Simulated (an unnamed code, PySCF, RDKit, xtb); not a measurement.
**SnSiNCl: from the formula to a structure**

Given the formula SnSiNCl and nothing else, which arrangement of the atoms is the most stable in the gas at 298.15 K, and what are its properties?

Plan: many cheap relaxations first (GFN2-xTB), then density-functional screening, relaxation at B3LYP-D3(BJ)/def2-SVP, vibrations and a final energy. The numbers are computed, not measured.

8 further runs of the same task are left out: 8 set aside as unsound or not needed.

## (1) Candidates

A program enumerates the bonding patterns with one Lewis structure each (two rings at most, one unusual centre or charged pair), with their diastereomers. O–O, O–halogen and N–halogen bonds and N–N–N chains are not drawn. That gives 6 candidates.

```tsv
label	SMILES	spin
c104	[N]#[Sn][Si]Cl	singlet
c130	[Cl][Sn]1=[Si]=[N]1	singlet
c569	Cl[Si]1=[Sn]=[N]1	singlet
c635	N#[Si][Sn][Cl]	triplet
c738	N#[Si][Sn][Cl]	singlet
c784	[N]#[Sn][Si]Cl	triplet
```

Candidates are built by distance geometry, with a force field where one applies, in up to four conformers (letters a to d). 8 starts with atoms placed at random are added, to find patterns that the rules miss.

## (2) First filter: tight binding

All 16 starts are relaxed the same way. One of them, c514 (atoms placed at random), in full:

start.xyz

```xyz
4
c514
Cl    -1.704760     0.149020    -0.713630
N      0.097970     0.927690     0.782940
Si     0.717680    -1.079310     1.179550
Sn     1.253470     1.102380    -0.671940
```

Command:

```bash
$ xtb start.xyz --gfn 2 --opt
```

Log (excerpt; [...] marks lines left out):

```text
* xtb version 6.7.1
[...]
          :  # basis functions                  34          :
[...]
          :  # electrons                        20          :
[...]
          :  Hamiltonian                  GFN2-xTB          :
[...]
          :  net charge                          0          :
          :  unpaired electrons                  0          :
[...]
   *** convergence criteria satisfied after 74 iterations ***
[...]
   *** GEOMETRY OPTIMIZATION CONVERGED AFTER 27 ITERATIONS ***
[...]
   *** convergence criteria satisfied after 3 iterations ***
[...]
         ::                     SUMMARY                     ::
         :::::::::::::::::::::::::::::::::::::::::::::::::::::
         :: total energy             -11.383138117029 Eh    ::
         :: gradient norm              0.000399490842 Eh/a0 ::
         :: HOMO-LUMO gap              3.005061409033 eV    ::
         ::.................................................::
         :: SCC energy               -11.426632514762 Eh    ::
         :: -> isotropic ES            0.013112630381 Eh    ::
         :: -> anisotropic ES          0.014296643085 Eh    ::
         :: -> anisotropic XC         -0.011249592947 Eh    ::
         :: -> dispersion             -0.004272453453 Eh    ::
         :: repulsion energy           0.043494397733 Eh    ::
         :: add. restraining           0.000000000000 Eh    ::
         :: total charge               0.000000000000 e     ::
         :::::::::::::::::::::::::::::::::::::::::::::::::::::
[...]
        10        2.0000           -0.3484813              -9.4827 (HOMO)
        11                         -0.2380473              -6.4776 (LUMO)
[...]
     #   Z          covCN         q      C6AA      α(0)
     1  17 Cl       0.799    -0.361   110.710    16.096
     2   7 N        1.647    -0.406    31.232     8.243
     3  14 Si       0.851     0.375   224.724    32.577
     4  50 Sn       1.652     0.392   446.281    45.433
[...]
     #   Z sym  total        # sym  WBO       # sym  WBO       # sym  WBO
 ---------------------------------------------------------------------------
     1  17 Cl   1.121 --     4 Sn   1.079
     2   7 N    3.412 --     3 Si   2.152     4 Sn   1.237
     3  14 Si   2.429 --     2 N    2.152     4 Sn   0.257
     4  50 Sn   2.572 --     2 N    1.237     1 Cl   1.079     3 Si   0.257
 ---------------------------------------------------------------------------
[...]
molecular dipole:
                 x           y           z       tot (Debye)
 q only:        1.497      -0.173       1.159
   full:        1.743       0.328       0.841       4.989
molecular quadrupole (traceless):
[...]
          | TOTAL ENERGY              -11.383138117029 Eh   |
          | GRADIENT NORM               0.000399490842 Eh/α |
          | HOMO-LUMO GAP               3.005061409033 eV   |
           -------------------------------------------------
[...]
```

## (3) What the search left

16 of the 16 relaxations converged; 9 ended on a minimum already found. 7 distinct structures remain:

```tsv
label	start	SMILES after	spin	energy (kcal/mol)	note
c638	random and drawn	[Si][N][Sn][Cl] ‡	singlet	0.0	
c738a	drawn	N#[Si][Sn][Cl]	singlet	20.9	
c569a	drawn and random	[Cl][Si][N][Sn] ‡	singlet	24.0	bonds changed
c635b	drawn	N#[Si][Sn][Cl]	triplet	65.5	
c458	random and drawn	[N]#[Sn][Si]Cl	singlet	91.4	
c784b	drawn	[N]#[Sn][Si]Cl	triplet	114.6	
c784a	drawn	[N]#[Sn][Si]Cl	triplet	114.8
```

‡ marks the bonded skeleton alone, with all bonds drawn single: no Lewis structure was assigned that passes a check against the bond lengths.

GFN2-xTB has no spin polarisation, so it can't rank spin states and is rough for open shells.

## (4) Single points on the low minima

A choice of the minima (the low ones first, few conformers of a pattern, up to a cap) and the lowest that fell apart get a single point at r2SCAN-D4/def2-SVP on the tight-binding geometry, and one at HF/STO-3G for comparison. The lowest singlets are also tried as triplets at the same geometry (label ending in t). The first, c638:

input.yaml

```yaml
crystal:
  periodic: [false, false, false]
  atoms:
    - symbol: Cl
      position_ang: [-1.755154, -1.876622, -0.367826]
    - symbol: N
      position_ang: [0.609760, 0.551191, -0.127504]
    - symbol: Si
      position_ang: [0.652646, 1.672616, 1.022005]
    - symbol: Sn
      position_ang: [0.240508, -0.980816, -1.392195]
basis:
  gaussian: {orbitals: def2-SVP}
hamiltonian: {xc: {name: r2SCAN}, dispersion: d4}
scf: {lower_state_search: off}
output: {orbitals: {seedname: orbitals}}
```

Command:

```bash
$ dft run input.yaml --threads 1 --pin off --max-ram 2610MiB --events-out events.jsonl --progress --plain --runs-dir runs
```

Log (excerpt; [...] marks lines left out):

```text
Warning: RAYON_NUM_THREADS=1 ignored (pool sized by the plan → 1); use --threads N
Functional definition: r2SCAN
  name "r2SCAN"
[...]
854 factors; their error is unknown
[...]
mean field -27715.08926226 eV, -1018.5107444257 hartree, gradient 5.9e-6 eV, S^2 0.000000; 0 other end points of the search recorded, 0 dependent functions left out
reference -27715.08927134 eV, -1018.5107447594 hartree; 30, 30 occupied and 46, 46 virtual orbitals, 854 factors
Total energy: -27715.12635263 eV, -1018.5121074718 hartree
Checks for a lower state left out: stability, starts, cluster_reference, orbital_swaps, neighbouring_geometries, increment
```

Wall time 1.4 s (1 thread of Intel Xeon 6975P-C (Granite Rapids), shared host).

Relative energies in kcal/mol, each column from its lowest structure that stays in one piece:

```tsv
label	SMILES	spin	GFN2-xTB	HF/STO-3G	r2SCAN-D4/def2-SVP
c638	[Si][N][Sn][Cl] ‡	singlet	0.0	0.0	0.0
c569a	[Cl][Si][N][Sn] ‡	singlet	24.0	17.8	13.7
c569at	[Cl][Si][N][Sn] ‡	triplet	–	–	50.8
c638t	[Si][N][Sn][Cl] ‡	triplet	–	–	55.6
c738a	N#[Si][Sn][Cl]	singlet	20.9	86.5	59.7
c635b	N#[Si][Sn][Cl]	triplet	65.5	62.0	88.0
```

‡ marks the bonded skeleton alone, with all bonds drawn single: no Lewis structure was assigned that passes a check against the bond lengths.

## (5) Refinement at B3LYP-D3(BJ)/def2-SVP

3 candidates are relaxed at B3LYP-D3(BJ)/def2-SVP (chosen among the lowest in one piece, with other spins of them). The first, c638:

input.yaml

```yaml
crystal:
  periodic: [false, false, false]
  atoms:
    - {symbol: Cl, position_ang: [-1.755154, -1.876622, -0.367826]}
    - {symbol: N, position_ang: [0.609760, 0.551191, -0.127504]}
    - {symbol: Si, position_ang: [0.652646, 1.672616, 1.022005]}
    - {symbol: Sn, position_ang: [0.240508, -0.980816, -1.392195]}
basis:
  gaussian:
    orbitals: def2-SVP
relax:
  f_tol: 0.003
scf:
  lower_state_search: off
hamiltonian:
  xc: {name: B3LYP}
  dispersion: d3bj
```

Command:

```bash
$ dft run input.yaml --threads 1 --pin off --max-ram 2610MiB --events-out events.jsonl --progress --plain --runs-dir runs
```

Log (excerpt; [...] marks lines left out):

```text
Warning: RAYON_NUM_THREADS=1 ignored (pool sized by the plan → 1); use --threads N
[...]
Functional definition: B3LYP
  name "B3LYP"
[...]
874 factors; integrals over basis functions are off by at most 3.6e-4 eV
[...]
mean field -27718.10790522 eV, -1018.6216775086 hartree, gradient 1.8e-6 eV, S^2 0.000000; 0 other end points of the search recorded, 0 dependent functions left out
[...]
reference -27718.10813062 eV, -1018.6216857919 hartree; 30, 30 occupied and 46, 46 virtual orbitals, 874 factors
relax step   1: F+E_penalty+E_count = -27718.41207895 eV  Δ(F+E_penalty+E_count) = +0.000e0 eV  max|allowed force component| = 1.141e0 eV/Å  Δτ_max = 0.0000 Å  (16 SCF iters, accepted)
[...]
relax step   7: F+E_penalty+E_count = -27718.44921952 eV  Δ(F+E_penalty+E_count) = -4.567e-4 eV  max|allowed force component| = 3.593e-3 eV/Å  Δτ_max = 0.0264 Å  (21 SCF iters, accepted)
[...]
relax step   8: F+E_penalty+E_count = -27718.44923887 eV  Δ(F+E_penalty+E_count) = -1.935e-5 eV  max|allowed force component| = 2.984e-3 eV/Å  Δτ_max = 0.0070 Å  (15 SCF iters, accepted)
Total energy: -27718.44946538 eV, -1018.6342296130 hartree
Atom 0 at    -1.762724    -1.923946    -0.410632 Å, force    -0.000654    -0.000393     0.000230 eV/Å
Atom 1 at     0.512910     0.542290    -0.041539 Å, force     0.000936     0.002984     0.002187 eV/Å
Atom 2 at     0.753916     1.729831     0.982856 Å, force    -0.000701    -0.002840    -0.002293 eV/Å
Atom 3 at     0.243658    -0.981806    -1.396205 Å, force     0.000419     0.000249    -0.000124 eV/Å
Dipole moment:     0.498537     0.290067    -0.185388 e Å
Checks for a lower state left out: stability, starts, cluster_reference, orbital_swaps, neighbouring_geometries, increment
```

Wall time 15 s (1 thread of Intel Xeon 6975P-C (Granite Rapids), shared host).

Energy change by step (eV): 0.0000, -0.0247, -0.0304, -0.0324, -0.0361, -0.0367, -0.0371, -0.0372.

After the run. Bond lengths: N2–Si3 1.587 Å, Cl1–Sn4 2.426 Å, N2–Sn4 2.057 Å. Angles: Si3–N2–Sn4 178.5°, Cl1–Sn4–N2 97.4°.

## (6) The relaxed candidates

```tsv
label	spin	r2SCAN-D4/def2-SVP (kcal/mol)	B3LYP-D3(BJ)/def2-SVP, relaxed (kcal/mol)	time
c638	singlet	0.0	0.0	15 s
c569a	singlet	13.7	13.9	14 s
c569at	triplet	50.8	45.9	39 s
```

c638: Bond lengths: N2–Si3 1.587 Å, Cl1–Sn4 2.426 Å, N2–Sn4 2.057 Å. Angles: Si3–N2–Sn4 178.5°, Cl1–Sn4–N2 97.4°.

c569a: Bond lengths: Cl1–Si3 2.151 Å, N2–Si3 1.703 Å, N2–Sn4 1.902 Å. Angles: Cl1–Si3–N2 101.8°, Si3–N2–Sn4 172.0°.

c569at: Bond lengths: Cl1–Si3 2.101 Å, N2–Si3 1.611 Å, N2–Sn4 2.015 Å. Angles: Cl1–Si3–N2 123.1°, Si3–N2–Sn4 170.6°.

## (7) Are they minima? Harmonic frequencies

The lowest few in one piece go on as finalists. Harmonic vibrations at B3LYP-D3(BJ)/def2-SVP test each finalist and give the zero-point energy and the thermal terms. The first, c638:

input.yaml

```yaml
crystal:
  periodic: [false, false, false]
  atoms:
    - {symbol: Cl, position_ang: [-1.762724, -1.923946, -0.410632]}
    - {symbol: "N", position_ang: [0.512910, 0.542290, -0.041539]}
    - {symbol: Si, position_ang: [0.753916, 1.729831, 0.982856]}
    - {symbol: Sn, position_ang: [0.243658, -0.981806, -1.396205]}
basis:
  gaussian:
    orbitals: def2-SVP
phonons: {}
hamiltonian:
  xc: {name: B3LYP}
  dispersion: d3bj
scf:
  lower_state_search: off
```

Command:

```bash
$ dft run input.yaml --threads 1 --pin off --max-ram 2610MiB --events-out events.jsonl --progress --plain --runs-dir runs
```

Log (excerpt; [...] marks lines left out):

```text
Warning: RAYON_NUM_THREADS=1 ignored (pool sized by the plan → 1); use --threads N
[... 2 set-up lines as earlier in the session ...]
[...]
874 factors; integrals over basis functions are off by at most 3.4e-4 eV
[...]
mean field -27718.14887834 eV, -1018.6231832428 hartree, gradient 4.5e-6 eV, S^2 0.000000; 0 other end points of the search recorded, 0 dependent functions left out
[...]
reference -27718.14910442 eV, -1018.6231915510 hartree; 30, 30 occupied and 46, 46 virtual orbitals, 874 factors
[...]
874 factors; integrals over basis functions are off by at most 3.4e-4 eV
mean field -27718.14878972 eV, -1018.6231799861 hartree, gradient 1.1e-6 eV, S^2 0.000000; 0 other end points of the search recorded, 0 dependent functions left out
[...]
reference -27718.14901574 eV, -1018.6231882924 hartree; 30, 30 occupied and 46, 46 virtual orbitals, 874 factors
[...]
874 factors; integrals over basis functions are off by at most 3.4e-4 eV
[...]
mean field -27718.14890438 eV, -1018.6231842000 hartree, gradient 1.3e-6 eV, S^2 0.000000; 0 other end points of the search recorded, 0 dependent functions left out
[...]
reference -27718.14913052 eV, -1018.6231925101 hartree; 30, 30 occupied and 46, 46 virtual orbitals, 874 factors
Total energy: -27718.44945777 eV, -1018.6342293333 hartree
Atom 0 at    -1.762724    -1.923946    -0.410632 Å, force    -0.000697    -0.000474     0.000187 eV/Å
Atom 1 at     0.512910     0.542290    -0.041539 Å, force     0.000960     0.002966     0.002145 eV/Å
Atom 2 at     0.753916     1.729831     0.982856 Å, force    -0.000669    -0.002828    -0.002312 eV/Å
Atom 3 at     0.243658    -0.981806    -1.396205 Å, force     0.000406     0.000335    -0.000020 eV/Å
Dipole moment:     0.498539     0.290068    -0.185388 e Å
Vibrations: 57.32 107.33 205.91 333.20 358.99 1279.82 cm⁻¹, zero-point energy 0.145222 eV
Checks for a lower state left out: stability, starts, cluster_reference, orbital_swaps, neighbouring_geometries, increment
```

Run time: 40 s. Hardware: 1 thread of Intel Xeon 6975P-C (Granite Rapids), shared host.

## (8) Thermal terms of the finalists

At 298.15 K and 1 atm, ideal gas, rigid rotor and harmonic oscillator:

```tsv
label	SMILES	spin	point group	lowest mode (cm⁻¹)	zero-point (kcal/mol)	G − E (kcal/mol)
c638	[Si][N][Sn][Cl] ‡	singlet	Cs	57	3.3	-17.2
c569a	[Cl][Si][N][Sn] ‡	singlet	Cs	58	3.4	-16.9
c569at	Cl[Si][N][Sn]	triplet	Cs	55	3.4	-17.5
```

‡ marks the bonded skeleton alone, with all bonds drawn single: no Lewis structure was assigned that passes a check against the bond lengths.

## (9) Last filter: a higher level

Single points at CCSD(T)/def2-TZVPP on the refined geometries decide the order.

c638, CCSD(T)/def2-TZVPP:

input.yaml

```yaml
crystal:
  periodic: [false, false, false]
  atoms:
    - symbol: Cl
      position_ang: [-1.762724, -1.923946, -0.410632]
    - symbol: "N"
      position_ang: [0.512910, 0.542290, -0.041539]
    - symbol: Si
      position_ang: [0.753916, 1.729831, 0.982856]
    - symbol: Sn
      position_ang: [0.243658, -0.981806, -1.396205]
basis:
  gaussian:
    orbitals: def2-TZVPP
correlation:
  method: ccsd_t
  frozen_orbitals: {Cl: 5, Si: 5, "N": 1, Sn: 4}
```

Command:

```bash
$ dft run input.yaml --threads 1 --pin off --max-ram 2610MiB --events-out events.jsonl --progress --plain --runs-dir runs
```

Log (excerpt; [...] marks lines left out):

```text
Warning: RAYON_NUM_THREADS=1 ignored (pool sized by the plan → 1); use --threads N
Functional definition: HF
  name "HF"
[...]
1175 factors; integrals over basis functions are off by at most 8.4e-4 eV
[...]
mean field -27655.99977300 eV, -1016.3392457479 hartree, gradient 2.7e-6 eV, S^2 0.000000; 2 other end points of the search recorded, 0 dependent functions left out
15 core orbitals not correlated: weight in the atoms' cores, before any rotation towards them, 1.000 or more for the frozen orbitals, at most 0.000 for the correlated occupied ones
reference -27655.99977300 eV, -1016.3392457479 hartree; 15, 15 occupied and 135, 135 virtual orbitals, 1175 factors
second order -21.41747496 eV of doubles, -0.00000000 eV of singles
cycle   1  -20.80924928 eV  change    6.1e-1 eV  update   1.5e-1
[...]
cycle  10  -21.61756236 eV  change    1.0e-5 eV  update   3.0e-5
perturbative correction -1.03188128 eV, -0.0379209377 hartree
Total energy: -27678.64921665 eV, -1017.1715974495 hartree
```

Run time: 39 s. Hardware: 1 thread of Intel Xeon 6975P-C (Granite Rapids), shared host; peak memory 1.4 GiB.

## (10) c569a at CCSD(T)/def2-TZVPP

input.yaml

```yaml
crystal:
  periodic: [false, false, false]
  atoms:
    - symbol: Cl
      position_ang: [-2.341425, 2.035834, 0.551927]
    - symbol: N
      position_ang: [-2.727787, -0.897142, 1.079564]
    - symbol: Si
      position_ang: [-2.758381, 0.521189, 2.021506]
    - symbol: Sn
      position_ang: [-2.745459, -2.610750, 0.254557]
basis:
  gaussian:
    orbitals: def2-TZVPP
correlation:
  method: ccsd_t
  frozen_orbitals: {Cl: 5, Si: 5, "N": 1, Sn: 4}
```

Command:

```bash
$ dft run input.yaml --threads 1 --pin off --max-ram 2610MiB --events-out events.jsonl --progress --plain --runs-dir runs
```

Log (excerpt; [...] marks lines left out):

```text
Warning: RAYON_NUM_THREADS=1 ignored (pool sized by the plan → 1); use --threads N
[... 2 set-up lines as earlier in the session ...]
[...]
1181 factors; integrals over basis functions are off by at most 6.9e-4 eV
[...]
mean field -27655.17914348 eV, -1016.3090881690 hartree, gradient 7.4e-6 eV, S^2 0.000000; 1 other end points of the search recorded, 0 dependent functions left out; unrestricted orbitals would lower it
15 core orbitals not correlated: weight in the atoms' cores, before any rotation towards them, 1.000 or more for the frozen orbitals, at most 0.000 for the correlated occupied ones
reference -27655.17914348 eV, -1016.3090881690 hartree; 15, 15 occupied and 135, 135 virtual orbitals, 1181 factors
second order -21.76965882 eV of doubles, -0.00000000 eV of singles
cycle   1  -20.91787873 eV  change    8.5e-1 eV  update   1.8e-1
[...]
cycle  13  -21.83166120 eV  change   -5.4e-6 eV  update   1.8e-5
perturbative correction -1.11540231 eV, -0.0409902789 hartree
Total energy: -27678.12620699 eV, -1017.1523771991 hartree
```

Wall time 41 s (1 thread of Intel Xeon 6975P-C (Granite Rapids), shared host); peak memory 1.4 GiB.

For c569a the log finds that unrestricted Hartree-Fock orbitals lie lower, a sign to watch the closed-shell reference there.

## (11) The ranking

Energies in kcal/mol from c638; G adds the thermal terms to the CCSD(T)/def2-TZVPP energy. The columns left of the relaxed level are at the tight-binding geometries.

```tsv
label	SMILES	spin	r2SCAN-D4/def2-SVP	B3LYP-D3(BJ)/def2-SVP	HF/def2-TZVPP	MP2/def2-TZVPP	CCSD(T)/def2-TZVPP	G	share at equilibrium	T1
c638	[Si][N][Sn][Cl] ‡	singlet	0.0	0.0	0.0	0.0	0.0	0.0	100.0 %	0.018
c569a	[Cl][Si][N][Sn] ‡	singlet	13.7	13.9	18.9	10.8	12.1	12.3	< 0.1 %	0.023
c569at	Cl[Si][N][Sn]	triplet	50.8	45.9	35.6	58.5	48.0	47.7	< 0.1 %	0.042
```

‡ marks the bonded skeleton alone, with all bonds drawn single: no Lewis structure was assigned that passes a check against the bond lengths.

Lowest found: c638, `[Si][N][Sn][Cl]` ‡, a singlet of point group Cs. Bond lengths: N2–Si3 1.587 Å, Cl1–Sn4 2.426 Å, N2–Sn4 2.057 Å. Angles: Si3–N2–Sn4 178.5°, Cl1–Sn4–N2 97.4°.

```xyz
4

Cl   -1.7627   -1.9239   -0.4106
N     0.5129    0.5423   -0.0415
Si    0.7539    1.7298    0.9829
Sn    0.2437   -0.9818   -1.3962
```

‡ marks the bonded skeleton alone, with all bonds drawn single: no Lewis structure was assigned that passes a check against the bond lengths.

## (12) Density, orbitals and dipole (PBE0/def2-TZVPD)

input.yaml

```yaml
crystal:
  periodic: [false, false, false]
  atoms:
    - {symbol: Cl, position_ang: [-1.762724, -1.923946, -0.410632]}
    - {symbol: N, position_ang: [0.512910, 0.542290, -0.041539]}
    - {symbol: Si, position_ang: [0.753916, 1.729831, 0.982856]}
    - {symbol: Sn, position_ang: [0.243658, -0.981806, -1.396205]}
basis:
  gaussian:
    orbitals: def2-TZVPD
hamiltonian:
  xc: pbe0
output: {forces: true, orbitals: {seedname: orbitals}}
```

Command:

```bash
$ dft run input.yaml --threads 1 --pin off --max-ram 2610MiB --events-out events.jsonl --progress --plain --runs-dir runs
```

Log (excerpt; [...] marks lines left out):

```text
Warning: RAYON_NUM_THREADS=1 ignored (pool sized by the plan → 1); use --threads N
Functional definition: PBE0
  name "PBE0"
[...]
1271 factors; their error is unknown
[...]
mean field -27715.35501605 eV, -1018.5205106974 hartree, gradient 4.4e-5 eV, S^2 0.000000; 0 other end points of the search recorded, 0 dependent functions left out
[...]
reference -27715.35505416 eV, -1018.5205120978 hartree; 30, 30 occupied and 152, 152 virtual orbitals, 1271 factors
Total energy: -27715.35505416 eV, -1018.5205120978 hartree
Atom 0 at    -1.762724    -1.923946    -0.410632 Å, force     0.322450     0.150718    -0.159132 eV/Å
Atom 1 at     0.512910     0.542290    -0.041539 Å, force     0.017575     0.084312     0.072153 eV/Å
Atom 2 at     0.753916     1.729831     0.982856 Å, force    -0.106007    -0.558074    -0.488571 eV/Å
Atom 3 at     0.243658    -0.981806    -1.396205 Å, force    -0.234018     0.323044     0.575550 eV/Å
Dipole moment:     0.566543     0.377838    -0.159398 e Å
```

Wall time 6.9 s (1 thread of Intel Xeon 6975P-C (Granite Rapids), shared host).

(Part 1 of 2 ends here.)
